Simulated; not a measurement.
# CaI3: one candidate of a structure search, part 2 of 4

Aim: relax a trial structure of CaI3 and see where it ends.

DFT PBE, scalar-relativistic, plane waves, PAW.

**3. Rough relaxation on the coarse mesh**

input.yaml

```yaml
crystal:
  lattice:
    - [4.78566479, 0.0, 0.0]
    - [0.0, 4.78566479, 0.0]
    - [0.0, 0.0, 8.23518983]
  atoms:
    - { symbol: Ca, position: [0.0, 0.0, 0.5] }
    - { symbol: I, position: [0.0, 0.0, 0.80105836] }
    - { symbol: I, position: [0.0, 0.0, 0.19894164] }
    - { symbol: I, position: [0.5, 0.5, 0.5] }
basis:
  ecutwfc: 420
kpoints:
  mp_grid: { grid: [4, 4, 2] }
hamiltonian:
  xc: pbe
scf:
  occupations: { method: gaussian, width: 0.1 }
  lower_state_search: "off"
output:
  forces: true
  stress: true
  eigenvalues: true
relax:
  adjacent_minimum: "off"
  f_tol: 0.04
  max_steps: 70
  cell: { stress_tol: 0.4 }
```

Run with:

```sh
$ dft run input.yaml --threads 1 --pin off --max-ram 2048MiB --backend cpu --events-out ev --progress --plain --runs-dir out
```

What it wrote:

```text
Warning: RAYON_NUM_THREADS=1 ignored (pool sized by the plan → 1); use --threads N
Engine: dft, aarch64-unknown-linux-gnu
Pseudopotentials: kind: paw
Pseudopotential: Ca, paw, valence charge 10, recommended cutoff 420 eV (normal), Ca.paw
Pseudopotential: I, paw, valence charge 17, recommended cutoff 420 eV (normal), I.paw
Functional definition: PBE
  parameter kappa = 0.804
  parameter beta = 0.06672455060314922
  exchange = pbe_x(kappa = kappa, mu = beta*pi^2/3)
  correlation = pbe_c(beta = beta)
Crystal: 4 atoms, lattice volume = 188.607 Å³
Basis set: ecut = 420 eV, 3635 PW (Γ), exchange–correlation on 64×64×120 points (8 copies of the dense FFT grid, shifted against one another)
Bands: 37, of which v1, the nominal top of the filled ones, is band 31 counted from 1 (30 counted from 0)
Symmetry: 16 space group operations
Space group: P4/mmm (ITA 123), of the structure as read, at distance tolerance 5.7e-5 Å
k-points: 12 of 32
Non-local potential: Ca, projectors of the file, l = 0: 3, l = 1: 2, l = 2: 2
Non-local potential: I, projectors of the file, l = 0: 2, l = 1: 2, l = 2: 2, l = 3: 2
PAW form: soft (Blöchl's): semilocal exchange-correlation on the pseudo side does not see the compensation charge
PAW one-centre angular grid: Ca, 110 points (default); XC on 64 Gauss nodes
PAW one-centre angular grid: I, 590 points (default); XC on 64 Gauss nodes
Initial density: superposition of atomic densities (neutral atoms: chi_scale 0, normalization atom), corrected by the library's trained network
Initial wavefunctions: pseudopotential atomic-orbital guess
Functional: x = pbe(κ = 0.804, μ = 0.2195149727645171), c = pbe(β = 0.06672455060314922)
SCF iter   1: F=—  HF=-24357.726220 eV  |F-HF|=—  |Δ(HF+E_count)|=         —  Δρ=4.12e-3  dr2=1.25e-1  ethr=1.77e-3  ⟨swp⟩=11.4  Hψ=2414  notcnv=0
preconditioner: auto → Resta (q_TF=auto, 2.260 Å⁻¹)  ε∞=3.2  [insulator: Δε(μ)=0.578 eV  Ē_g=8.697 eV  σ=0.100 eV  W_gap=1.00  n_scr=36 (ndim 8)  ℏωp=13.0 eV  f_vac=0.223  D(μ)=0.00/eV (n_scr^D=0)  ε∞_Penn≈3.2]
SCF iter   2: F=—  HF=-24357.692959 eV  |F-HF|=—  |Δ(HF+E_count)|=   3.33e-2  Δρ=1.69e-3  dr2=2.24e-2  ethr=2.04e-4  ⟨swp⟩=2.3  Hψ=621  notcnv=0  defer=8
SCF iter   3: F=—  HF=-24357.687849 eV  |F-HF|=—  |Δ(HF+E_count)|=   5.11e-3  Δρ=7.87e-4  dr2=2.11e-3  ethr=3.67e-5  ⟨swp⟩=2.0  Hψ=527  notcnv=0  defer=8
SCF iter   4: F=—  HF=-24357.687705 eV  |F-HF|=—  |Δ(HF+E_count)|=   1.44e-4  Δρ=3.20e-4  dr2=6.21e-4  ethr=3.45e-6  ⟨swp⟩=3.0  Hψ=888  notcnv=0  defer=8
SCF iter   5: F=—  HF=-24357.687686 eV  |F-HF|=—  |Δ(HF+E_count)|=   1.88e-5  Δρ=9.95e-5  dr2=4.73e-5  ethr=1.02e-6  ⟨swp⟩=2.0  Hψ=525  notcnv=0  defer=8
SCF iter   6: F=—  HF=-24357.687633 eV  |F-HF|=—  |Δ(HF+E_count)|=   5.28e-5  Δρ=3.60e-5  dr2=5.11e-6  ethr=7.76e-8  ⟨swp⟩=2.0  Hψ=578  notcnv=0  defer=12
SCF iter   7: F=—  HF=-24357.687634 eV  |F-HF|=—  |Δ(HF+E_count)|=   1.04e-6  Δρ=1.03e-5  dr2=6.01e-7  ethr=8.38e-9  ⟨swp⟩=2.0  Hψ=533  notcnv=0  defer=12
SCF iter   8: F=-24357.687634 eV  HF=-24357.687634 eV  |F-HF|=5.77e-8  |Δ(HF+E_count)|=   1.99e-7  Δρ=3.12e-6  dr2=5.32e-8  ethr=1.64e-10  ⟨swp⟩=13.2  Hψ=2342  notcnv=0
SCF 1 converged in 8 iterations: F = -24357.687634 eV  dr2 = 5.32e-8
relax step   1: F+E_penalty+E_count = -24357.68763391 eV  Δ(F+E_penalty+E_count) = +0.000e0 eV  max|allowed force component| = 4.159e0 eV/Å  Δτ_max = 0.0000 Å  P = +4.961 GPa  Ω = 188.607 Å³  (8 SCF iters, dr2 threshold 1.00e-7 eV, accepted)
Crystal: 4 atoms, lattice volume = 192.143 Å³
Basis set: ecut = 420 eV, 3709 PW (Γ), exchange–correlation on 64×64×120 points (8 copies of the dense FFT grid, shifted against one another)
Initial density: handed on by an earlier stage of this run
Initial wavefunctions: those handed on with the density
iter 1 solved again at ethr=2.97e-4 eV; its pass at ethr=3.10e-3 eV (dr2=1.81e-1 eV) is discarded
SCF iter   1: F=—  HF=-24358.916036 eV  |F-HF|=—  |Δ(HF+E_count)|=         —  Δρ=7.73e-3  dr2=1.76e-1  ethr=2.97e-4  ⟨swp⟩=1.2  Hψ=2369  notcnv=0
preconditioner: auto → Resta (q_TF=auto, 2.253 Å⁻¹)  ε∞=3.1  [insulator: Δε(μ)=0.794 eV  Ē_g=8.770 eV  σ=0.100 eV  W_gap=1.00  n_scr=38 (ndim 8)  ℏωp=12.8 eV  f_vac=0.223  D(μ)=0.00/eV (n_scr^D=0)  ε∞_Penn≈3.1]
SCF iter   2: F=—  HF=-24358.867940 eV  |F-HF|=—  |Δ(HF+E_count)|=   4.81e-2  Δρ=3.22e-3  dr2=2.54e-2  ethr=2.89e-4  ⟨swp⟩=2.8  Hψ=693  notcnv=0  defer=1
SCF iter   3: F=—  HF=-24358.860188 eV  |F-HF|=—  |Δ(HF+E_count)|=   7.75e-3  Δρ=9.19e-4  dr2=2.11e-3  ethr=4.17e-5  ⟨swp⟩=2.2  Hψ=640  notcnv=0  defer=1
SCF iter   4: F=—  HF=-24358.859860 eV  |F-HF|=—  |Δ(HF+E_count)|=   3.28e-4  Δρ=2.26e-4  dr2=1.42e-4  ethr=3.46e-6  ⟨swp⟩=2.0  Hψ=605  notcnv=0  defer=1
SCF iter   5: F=—  HF=-24358.859837 eV  |F-HF|=—  |Δ(HF+E_count)|=   2.29e-5  Δρ=6.47e-5  dr2=1.38e-5  ethr=2.33e-7  ⟨swp⟩=2.0  Hψ=624  notcnv=0  defer=1
SCF iter   6: F=—  HF=-24358.859848 eV  |F-HF|=—  |Δ(HF+E_count)|=   1.17e-5  Δρ=1.63e-5  dr2=7.29e-7  ethr=2.27e-8  ⟨swp⟩=2.8  Hψ=765  notcnv=0  defer=1
SCF iter   7: F=-24358.859849 eV  HF=-24358.859849 eV  |F-HF|=4.49e-8  |Δ(HF+E_count)|=   6.67e-7  Δρ=5.81e-6  dr2=1.05e-7  ethr=6.56e-10  ⟨swp⟩=10.2  Hψ=2076  notcnv=0
SCF 2 converged in 7 iterations: F = -24358.859849 eV  dr2 = 1.05e-7
relax step   2: F+E_penalty+E_count = -24358.85984894 eV  Δ(F+E_penalty+E_count) = -1.172e0 eV  max|allowed force component| = 5.256e-1 eV/Å  Δτ_max = 0.1949 Å  P = +1.838 GPa  Ω = 192.143 Å³  energy of the carried Pulay correction = -2.530e-4 eV  (7 SCF iters, dr2 threshold 4.00e-7 eV, accepted)
Crystal: 4 atoms, lattice volume = 196.806 Å³
Basis set: ecut = 420 eV, 3837 PW (Γ), exchange–correlation on 64×64×120 points (8 copies of the dense FFT grid, shifted against one another)
iter 1 solved again at ethr=1.65e-4 eV; its pass at ethr=3.10e-3 eV (dr2=1.01e-1 eV) is discarded
SCF iter   1: F=—  HF=-24359.110969 eV  |F-HF|=—  |Δ(HF+E_count)|=         —  Δρ=2.99e-3  dr2=1.01e-1  ethr=1.65e-4  ⟨swp⟩=1.3  Hψ=2590  notcnv=0
preconditioner: auto → Resta (q_TF=auto, 2.244 Å⁻¹)  ε∞=3.2  [insulator: Δε(μ)=0.300 eV  Ē_g=8.473 eV  σ=0.100 eV  W_gap=0.97  n_scr=38 (ndim 8)  ℏωp=12.7 eV  f_vac=0.220  D(μ)=0.18/eV (n_scr^D=0)  ε∞_Penn≈3.2]
SCF iter   2: F=—  HF=-24359.087451 eV  |F-HF|=—  |Δ(HF+E_count)|=   2.35e-2  Δρ=1.20e-3  dr2=7.80e-3  ethr=1.65e-4  ⟨swp⟩=2.6  Hψ=678  notcnv=0  defer=1
SCF iter   3: F=—  HF=-24359.085580 eV  |F-HF|=—  |Δ(HF+E_count)|=   1.87e-3  Δρ=4.94e-4  dr2=1.12e-3  ethr=1.28e-5  ⟨swp⟩=2.1  Hψ=541  notcnv=0  defer=1
SCF iter   4: F=—  HF=-24359.085364 eV  |F-HF|=—  |Δ(HF+E_count)|=   2.16e-4  Δρ=1.31e-4  dr2=7.72e-5  ethr=1.84e-6  ⟨swp⟩=2.0  Hψ=604  notcnv=0  defer=1
SCF iter   5: F=—  HF=-24359.085281 eV  |F-HF|=—  |Δ(HF+E_count)|=   8.27e-5  Δρ=3.94e-5  dr2=6.00e-6  ethr=1.27e-7  ⟨swp⟩=2.1  Hψ=605  notcnv=0  defer=1
SCF iter   6: F=—  HF=-24359.085282 eV  |F-HF|=—  |Δ(HF+E_count)|=   7.70e-7  Δρ=1.32e-5  dr2=6.31e-7  ethr=9.83e-9  ⟨swp⟩=2.0  Hψ=811  notcnv=0  defer=1
SCF iter   7: F=-24359.085281 eV  HF=-24359.085282 eV  |F-HF|=3.70e-8  |Δ(HF+E_count)|=   1.48e-7  Δρ=4.43e-6  dr2=5.09e-8  ethr=6.56e-10  ⟨swp⟩=8.7  Hψ=1888  notcnv=0
SCF 3 converged in 7 iterations: F = -24359.085281 eV  dr2 = 5.09e-8
relax step   3: F+E_penalty+E_count = -24359.08528149 eV  Δ(F+E_penalty+E_count) = -2.254e-1 eV  max|allowed force component| = 4.129e-1 eV/Å  Δτ_max = 0.0064 Å  P = +0.430 GPa  Ω = 196.806 Å³  energy of the carried Pulay correction = -5.795e-4 eV  (7 SCF iters, dr2 threshold 4.00e-7 eV, accepted)
Crystal: 4 atoms, lattice volume = 195.847 Å³
Basis set: ecut = 420 eV, 3789 PW (Γ), exchange–correlation on 64×64×120 points (8 copies of the dense FFT grid, shifted against one another)
iter 1 solved again at ethr=2.08e-5 eV; its pass at ethr=3.10e-3 eV (dr2=1.27e-2 eV) is discarded
SCF iter   1: F=—  HF=-24359.153485 eV  |F-HF|=—  |Δ(HF+E_count)|=         —  Δρ=1.63e-3  dr2=1.31e-2  ethr=2.08e-5  ⟨swp⟩=2.1  Hψ=2602  notcnv=0
preconditioner: auto → LDOS  [insulator: Δε(μ)=0.166 eV  Ē_g=8.264 eV  σ=0.100 eV  W_gap=0.75  n_scr=38 (ndim 8)  ℏωp=12.7 eV  f_vac=0.206  D(μ)=1.30/eV (n_scr^D=2)  ε∞_Penn≈3.4  β→1.0]
SCF iter   2: F=—  HF=-24359.153585 eV  |F-HF|=—  |Δ(HF+E_count)|=   9.96e-5  Δρ=1.68e-3  dr2=1.28e-2  ethr=2.08e-5  ⟨swp⟩=2.8  Hψ=846  notcnv=0
SCF iter   3: F=—  HF=-24359.150566 eV  |F-HF|=—  |Δ(HF+E_count)|=   3.02e-3  Δρ=2.18e-4  dr2=1.06e-4  ethr=2.08e-5  ⟨swp⟩=2.1  Hψ=753  notcnv=0
SCF iter   4: F=—  HF=-24359.150490 eV  |F-HF|=—  |Δ(HF+E_count)|=   7.56e-5  Δρ=5.60e-5  dr2=4.42e-6  ethr=1.73e-7  ⟨swp⟩=2.1  Hψ=756  notcnv=0
SCF iter   5: F=-24359.150493 eV  HF=-24359.150493 eV  |F-HF|=6.24e-8  |Δ(HF+E_count)|=   2.82e-6  Δρ=1.19e-5  dr2=2.63e-7  ethr=6.56e-10  ⟨swp⟩=9.4  Hψ=2182  notcnv=0
SCF 4 converged in 5 iterations: F = -24359.150493 eV  dr2 = 2.63e-7
relax step   4: F+E_penalty+E_count = -24359.15049333 eV  Δ(F+E_penalty+E_count) = -6.521e-2 eV  max|allowed force component| = 5.471e-2 eV/Å  Δτ_max = 0.0253 Å  P = -0.001 GPa  Ω = 195.847 Å³  energy of the carried Pulay correction = -5.129e-4 eV  (5 SCF iters, dr2 threshold 4.00e-7 eV, accepted)
Crystal: 4 atoms, lattice volume = 192.475 Å³
Basis set: ecut = 420 eV, 3759 PW (Γ), exchange–correlation on 64×64×120 points (8 copies of the dense FFT grid, shifted against one another)
iter 1 solved again at ethr=8.66e-6 eV; its pass at ethr=3.10e-3 eV (dr2=5.28e-3 eV) is discarded
SCF iter   1: F=—  HF=-24359.162446 eV  |F-HF|=—  |Δ(HF+E_count)|=         —  Δρ=1.07e-3  dr2=5.04e-3  ethr=8.66e-6  ⟨swp⟩=2.2  Hψ=2432  notcnv=0
preconditioner: auto → LDOS  [metal: Δε(μ)=0.064 eV  Ē_g=8.189 eV  σ=0.100 eV  W_gap=0.33  n_scr=38 (ndim 8)  ℏωp=12.8 eV  f_vac=0.193  D(μ)=3.15/eV (n_scr^D=16)  β→1.0]
SCF iter   2: F=—  HF=-24359.161991 eV  |F-HF|=—  |Δ(HF+E_count)|=   4.55e-4  Δρ=9.29e-4  dr2=3.15e-3  ethr=8.26e-6  ⟨swp⟩=2.8  Hψ=748  notcnv=0
SCF iter   3: F=—  HF=-24359.160978 eV  |F-HF|=—  |Δ(HF+E_count)|=   1.01e-3  Δρ=1.22e-4  dr2=3.69e-5  ethr=5.16e-6  ⟨swp⟩=2.3  Hψ=808  notcnv=0
SCF iter   4: F=—  HF=-24359.160912 eV  |F-HF|=—  |Δ(HF+E_count)|=   6.56e-5  Δρ=4.03e-5  dr2=5.00e-6  ethr=6.05e-8  ⟨swp⟩=2.2  Hψ=812  notcnv=0
SCF iter   5: F=-24359.160913 eV  HF=-24359.160913 eV  |F-HF|=2.76e-8  |Δ(HF+E_count)|=   6.39e-7  Δρ=1.34e-5  dr2=3.97e-7  ethr=6.56e-10  ⟨swp⟩=7.1  Hψ=2254  notcnv=0
SCF 5 converged in 5 iterations: F = -24359.160913 eV  dr2 = 3.97e-7
relax step   5: F+E_penalty+E_count = -24359.16091262 eV  Δ(F+E_penalty+E_count) = -1.042e-2 eV  max|allowed force component| = 4.002e-2 eV/Å  Δτ_max = 0.0040 Å  P = +0.072 GPa  Ω = 192.475 Å³  energy of the carried Pulay correction = -2.765e-4 eV  (5 SCF iters, dr2 threshold 4.00e-7 eV, accepted)
Crystal: 4 atoms, lattice volume = 193.386 Å³
Basis set: ecut = 420 eV, 3767 PW (Γ), exchange–correlation on 64×64×120 points (8 copies of the dense FFT grid, shifted against one another)
iter 1 solved again at ethr=5.01e-6 eV; its pass at ethr=3.10e-3 eV (dr2=3.06e-3 eV) is discarded
SCF iter   1: F=—  HF=-24359.163737 eV  |F-HF|=—  |Δ(HF+E_count)|=         —  Δρ=1.05e-3  dr2=3.04e-3  ethr=5.01e-6  ⟨swp⟩=2.2  Hψ=2360  notcnv=0
preconditioner: auto → LDOS  [metal: Δε(μ)=0.088 eV  Ē_g=8.251 eV  σ=0.100 eV  W_gap=0.45  n_scr=38 (ndim 8)  ℏωp=12.8 eV  f_vac=0.196  D(μ)=4.27/eV (n_scr^D=28)  β→1.0]
SCF iter   2: F=—  HF=-24359.163338 eV  |F-HF|=—  |Δ(HF+E_count)|=   4.00e-4  Δρ=8.13e-4  dr2=1.81e-3  ethr=4.99e-6  ⟨swp⟩=2.4  Hψ=772  notcnv=0
SCF iter   3: F=—  HF=-24359.162924 eV  |F-HF|=—  |Δ(HF+E_count)|=   4.14e-4  Δρ=1.34e-4  dr2=4.55e-5  ethr=2.97e-6  ⟨swp⟩=2.0  Hψ=752  notcnv=0
SCF iter   4: F=—  HF=-24359.162860 eV  |F-HF|=—  |Δ(HF+E_count)|=   6.36e-5  Δρ=3.06e-5  dr2=1.27e-6  ethr=7.47e-8  ⟨swp⟩=2.0  Hψ=754  notcnv=0
SCF iter   5: F=-24359.162862 eV  HF=-24359.162862 eV  |F-HF|=1.16e-7  |Δ(HF+E_count)|=   1.80e-6  Δρ=7.36e-6  dr2=6.48e-8  ethr=1.64e-10  ⟨swp⟩=8.5  Hψ=2122  notcnv=0
SCF 6 converged in 5 iterations: F = -24359.162862 eV  dr2 = 6.48e-8
relax step   6: F+E_penalty+E_count = -24359.16286202 eV  Δ(F+E_penalty+E_count) = -1.949e-3 eV  max|allowed force component| = 3.260e-2 eV/Å  Δτ_max = 0.0091 Å  P = -0.020 GPa  Ω = 193.386 Å³  energy of the carried Pulay correction = -3.408e-4 eV  (5 SCF iters, dr2 threshold 1.00e-7 eV, accepted)
Basis set: ecut = 420 eV, 3767 PW (Γ), exchange–correlation on 64×64×128 points (8 copies of the dense FFT grid, shifted against one another)
Initial wavefunctions: pseudopotential atomic-orbital guess (no wavefunctions were taken with the density)
iter 1 solved again at ethr=5.46e-6 eV; its pass at ethr=3.10e-3 eV (dr2=3.33e-3 eV) is discarded
SCF iter   1: F=—  HF=-24359.132602 eV  |F-HF|=—  |Δ(HF+E_count)|=         —  Δρ=8.85e-4  dr2=4.30e-5  ethr=5.46e-6  ⟨swp⟩=2.9  Hψ=3516  notcnv=0
eigensolver tolerance schedule: the retry pair's looser diagonalisation over-reported the residual by 76.38 of it (diagonalisation noise at 0.16 of the residual, at the tolerance the schedule requests for it); recorded, not acted on — ethr = c·dr2/N_el stays at c = 1.0e-1
preconditioner: auto → LDOS  [metal: Δε(μ)=0.088 eV  Ē_g=8.238 eV  σ=0.100 eV  W_gap=0.43  n_scr=38 (ndim 8)  ℏωp=12.8 eV  f_vac=0.196  D(μ)=3.98/eV (n_scr^D=20)  β→1.0]
SCF iter   2: F=—  HF=-24359.163502 eV  |F-HF|=—  |Δ(HF+E_count)|=   3.09e-2  Δρ=4.12e-5  dr2=9.72e-6  ethr=7.05e-8  ⟨swp⟩=3.0  Hψ=698  notcnv=0
SCF iter   3: F=—  HF=-24359.163502 eV  |F-HF|=—  |Δ(HF+E_count)|=   1.67e-7  Δρ=1.99e-5  dr2=8.09e-7  ethr=1.59e-8  ⟨swp⟩=2.0  Hψ=583  notcnv=0
SCF iter   4: F=—  HF=-24359.163609 eV  |F-HF|=—  |Δ(HF+E_count)|=   1.07e-4  Δρ=9.87e-6  dr2=3.85e-7  ethr=1.33e-9  ⟨swp⟩=2.3  Hψ=818  notcnv=0
SCF iter   5: F=—  HF=-24359.163609 eV  |F-HF|=—  |Δ(HF+E_count)|=   1.36e-8  Δρ=2.78e-6  dr2=3.50e-8  ethr=6.31e-10  ⟨swp⟩=2.0  Hψ=786  notcnv=0
SCF iter   6: F=-24359.163609 eV  HF=-24359.163609 eV  |F-HF|=1.30e-9  |Δ(HF+E_count)|=   5.30e-9  Δρ=7.70e-7  dr2=2.34e-9  ethr=4.20e-12  ⟨swp⟩=6.3  Hψ=2139  notcnv=0
SCF 7 converged in 6 iterations: F = -24359.163609 eV  dr2 = 2.34e-9
relax step   7: F+E_penalty+E_count = -24359.16360922 eV  Δ(F+E_penalty+E_count) = -7.472e-4 eV  max|allowed force component| = 3.278e-2 eV/Å  Δτ_max = 0.0000 Å  P = -0.011 GPa  Ω = 193.386 Å³  stress off target by 8.53e-2 GPa  SCF on the basis re-selected at this cell (its energy is not comparable with the rows above)  (6 SCF iters)
basis re-selected at this cell: Δ(F+E_penalty+E_count) = -7.472e-4 eV, ΔP = +0.009 GPa vs the last step (what re-selecting the basis moved, of the pressure what is left beyond the Pulay correction that the steps carried, after the strain that the cell walked since its last selection, with what the two solves' SCF thresholds leave and, on support functions, any second-order correction that the steps lacked; it is no measure of the basis error at this ecutwfc). The dense FFT grid was sized anew with the basis: this SCF ran on 32×32×64 points, the steps before it on 32×32×60, so part of this shift can come from that change (see relax.cell in the input reference). This SCF's stress stands 8.53e-2 GPa from its target on what of the cell is left free (relax.cell.stress_tol is 4.00e-1 GPa) and its largest allowed force component is 3.28e-2 eV/Å (relax.f_tol is 4.00e-2 eV/Å): within both
SCF converged after 6 iterations
Free energy (F): -24359.163609 eV
Harris-Foulkes:  -24359.163609 eV  (|F-HF|=1.30e-9)
Internal energy: -24359.143671 eV  (E = F + TS)
E sigma→0 (E₀):  -24359.153640 eV
Entropy (-TS):   -0.019938 eV (-4.985 meV/atom)
Fermi energy:    2.951185 eV
--- Per-component energies (eV) ---
  E_band       = -1450.863737
  E_kinetic    = 842.341819
  E_local      = -7995.424164  (includes V_loc(G=0)·N_el)
  E_nonlocal   = -208.993596
  E_hartree    = 3889.870214
  E_xc         = -519.969430
  E_vxc        = -554.868088  (∫ρ·V_xc dr)
  E_paw        = -15306.750699  (= ΣΔE_a)
  E_vpaw       = -1313.662090  (= ΣTr[D̂ρ^β])
  E_aug_tail   = -0.000045  (compensation charges beyond the density's cutoff)
  E_ewald      = -5060.217770
  E_smearing   = -0.019938  (= −TS)
  E_closure    = -0.000000  (closes the sum)
  Σ components = -24359.163609   (vs F -24359.163609, Δ=0.00e0)
--- Forces (eV/Å), atoms counted from 1 ---
  atom   1  Ca    -0.00000000    -0.00000000     0.00000000
  atom   2  I      0.00000000     0.00000000    -0.03278386
  atom   3  I      0.00000000     0.00000000     0.03278386
  atom   4  I      0.00000000    -0.00000000     0.00000000
  max |Σ_I F_I| component: 6.94e-18 eV/Å
--- Stress (GPa, compression-positive) ---
       -0.058992       0.000000       0.000000
        0.000000      -0.058992       0.000000
        0.000000       0.000000       0.085250
  P = ⅓ Tr σ = -0.0109 GPa (-0.109 kbar)
--- Band table (eV; the first three rows and the last of 12) ---
  k-point 0: bands = ["-41.6203", "-41.6145", "-41.5515", "-41.5515", "-41.5340", "-40.9775", "-40.9595", "-40.9023", "-40.9023", "-40.8981", "-40.8981", "-40.7126", "-40.7126", "-40.7123", "-40.7123", "-37.8937", "-18.9254", "-18.9254", "-18.8649", "-9.3583", "-8.7062", "-7.9543", "-0.2643", "0.8780", "0.8780", "0.9338", "2.2901", "2.2901", "2.6992", "2.6992", "3.2442", "5.1280", "5.8712", "6.3952", "7.1387", "7.1387", "7.9870"]
  k-point 1: bands = ["-41.6203", "-41.6145", "-41.5515", "-41.5515", "-41.5340", "-40.9773", "-40.9597", "-40.9023", "-40.9023", "-40.8981", "-40.8981", "-40.7126", "-40.7126", "-40.7123", "-40.7123", "-37.8937", "-18.9254", "-18.9254", "-18.8649", "-9.3416", "-8.6974", "-7.9981", "-0.1345", "0.8922", "0.8922", "1.4610", "2.1187", "2.1187", "2.1355", "2.9093", "2.9093", "5.1299", "5.9638", "6.3953", "6.9523", "6.9523", "8.4746"]
  k-point 2: bands = ["-41.6203", "-41.6145", "-41.5515", "-41.5515", "-41.5340", "-40.9775", "-40.9595", "-40.9024", "-40.9023", "-40.8981", "-40.8981", "-40.7126", "-40.7126", "-40.7123", "-40.7122", "-37.8935", "-18.9347", "-18.9238", "-18.8643", "-9.2630", "-8.6906", "-7.9188", "-0.4748", "0.4083", "0.7568", "0.8596", "1.7009", "2.2806", "2.4864", "2.7525", "3.1648", "5.8353", "7.0920", "7.1172", "7.1261", "7.1984", "8.1252"]
  k-point 11: bands = ["-41.6205", "-41.6143", "-41.5515", "-41.5515", "-41.5339", "-40.9772", "-40.9597", "-40.9024", "-40.9024", "-40.8981", "-40.8981", "-40.7127", "-40.7124", "-40.7123", "-40.7121", "-37.8926", "-18.9379", "-18.9379", "-18.8627", "-9.1367", "-8.5561", "-7.8949", "-0.0906", "-0.0906", "0.3192", "1.3151", "1.3151", "1.3974", "2.2985", "2.2990", "2.2990", "6.2219", "6.2219", "6.4752", "7.2275", "7.5776", "9.2903"]
--- Relaxed structure (6 steps of the walk, 6 accepted, 1 SCFs on fresh bases) ---
  F+E_penalty+E_count = -24359.16360922 eV   max|allowed force component| = 3.278e-2 eV/Å   (the final SCF, on the basis selected at the relaxed cell)
  cell:  # Å, volume = 193.3863 Å³
    - [4.61255455348985, -2.008969695171094e-34, 0.0]
    - [-2.008969695171094e-34, 4.61255455348985, 0.0]
    - [0.0, 0.0, 9.089555710753453]
  atoms:
    - { symbol: Ca, position: [-1.0178833670060622e-35, 1.1790154830186048e-36, 0.49999999999999994] }
    - { symbol: I, position: [3.5370464490558146e-37, -1.1790154830186048e-36, 0.8263985686193503] }
    - { symbol: I, position: [-1.8471242567291477e-36, -5.5020722540868225e-37, 0.17360143138064962] }
    - { symbol: I, position: [0.5, 0.5, 0.49999999999999994] }
```

Wall time 42 s (1 thread of Arm Neoverse V1, shared host); peak memory 0.42 GiB.

Relaxation path:

```
step  E - E(step 1) (eV/cell)  largest force component (eV/Å)  pressure (GPa)  volume (Å³)
   1                   0.0000                          4.1586            4.96       188.61
   2                  -1.1722                          0.5256            1.84       192.14
   3                  -1.3976                          0.4129            0.43       196.81
   4                  -1.4629                          0.0547            0.00       195.85
   5                  -1.4733                          0.0400            0.07       192.48
   6                  -1.4752                          0.0326           -0.02       193.39
   7                  -1.4760                          0.0328           -0.01       193.39
```

Step 1 is the start. Step 7 repeats the geometry before it on a plane-wave basis chosen anew for that cell, so its energy need not be comparable with the rows above.

|  | before | after | change |
| --- | --- | --- | --- |
| a (Å) | 4.786 | 4.613 | -3.6 % |
| b (Å) | 4.786 | 4.613 | -3.6 % |
| c (Å) | 8.235 | 9.090 | +10.4 % |
| volume (Å³/atom) | 47.15 | 48.35 | +2.5 % |
| shortest distance (Å) | 2.479 | 2.967 | +19.7 % |
| space group (0.01 Å) | P4/mmm | P4/mmm | same |

The run keeps the 16 symmetry operations of the start, so it could not have lowered the symmetry.

(Continued in part 3 of 4.)
